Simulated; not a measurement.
# FeClO: the cost of one run

Method: DFT PBE+U (U_eff = 4 eV on Fe 3d), scalar-relativistic, plane waves, PAW.

The COD entry's cell or inner coordinates are ideal or old and differ from later refinements, so a difference from it is no clean test against experiment.

These runs use a low cutoff (300 eV) and a coarse mesh on purpose, to show what cheap settings give: their numbers aren't properties of the material.

The runs add the D3(BJ) dispersion term to the functional named.

## 1. Starting point

It takes space group Pmmn (No. 59, orthorhombic). Conventional cell: a = 3.300 Å, b = 3.750 Å, c = 7.650 Å, α = 90.00°, β = 90.00°, γ = 90.00°. Fe (site symmetry mm2) has 4 O at 1.88 to 2.15 Å and 2 Cl at 2.29 Å as nearest neighbours. Cl (site symmetry mm2) is surrounded by 2 Fe at 2.29 Å. O (site symmetry mm2) has 4 Fe at 1.88 to 2.15 Å as nearest neighbours.

Coordinates:

```cif
data_structure
_symmetry_space_group_name_H-M 'P 1'
_symmetry_Int_Tables_number 1
_cell_length_a 3.3000
_cell_length_b 3.7500
_cell_length_c 7.6500
_cell_angle_alpha 90.000
_cell_angle_beta 90.000
_cell_angle_gamma 90.000
_cell_volume 94.67
loop_
_atom_site_label
_atom_site_type_symbol
_atom_site_fract_x
_atom_site_fract_y
_atom_site_fract_z
_atom_site_occupancy
Fe1 Fe 0.00000 0.50000 0.09700 1
Fe2 Fe 0.50000 0.00000 0.90300 1
Cl1 Cl 0.50000 0.50000 0.30500 1
Cl2 Cl 0.00000 0.00000 0.69500 1
O1 O 0.50000 0.50000 0.91700 1
O2 O 0.00000 0.00000 0.08300 1
```

Starting moments: Fe 5.00 μB.

## 2. First run, at the start cell

The input, input.yaml:

```yaml
crystal:
  lattice:
    - [3.3, 0.0, 0.0]
    - [0.0, 3.75, 0.0]
    - [0.0, 0.0, 7.65]
  atoms:
    - { symbol: Fe, position: [0.0, 0.5, 0.097], spin: 5.0 }
    - { symbol: Fe, position: [0.5, 0.0, 0.903], spin: 5.0 }
    - { symbol: Cl, position: [0.5, 0.5, 0.305] }
    - { symbol: Cl, position: [0.0, 0.0, 0.695] }
    - { symbol: O, position: [0.5, 0.5, 0.917] }
    - { symbol: O, position: [0.0, 0.0, 0.083] }
basis:
  ecutwfc: 300
  ecutrho_ratio: 4
kpoints:
  mp_grid: { grid: [4, 4, 2] }
hamiltonian:
  xc: pbe
  hubbard: { sites: [{ species: Fe, l: d, u_eff: 4.0 }] }
  dispersion: d3bj
scf:
  occupations: { method: gaussian, width: 0.05 }
output:
  forces: true
  stress: true
  eigenvalues: true
  populations: true
  hubbard: { sites: [{ species: Fe, l: d }] }
magnetization:
  spin_polarized: true
```

Started as:

```sh
dft run input.yaml --threads 2 --pin off --max-ram 5120MiB --backend cpu --events-out ev --progress --plain --runs-dir out
```

**Question.** How long does this run take on 2 threads of Arm Neoverse V2, shared host, and how much memory does it need?

About 4.5 s, with a peak of 0.41 GiB.
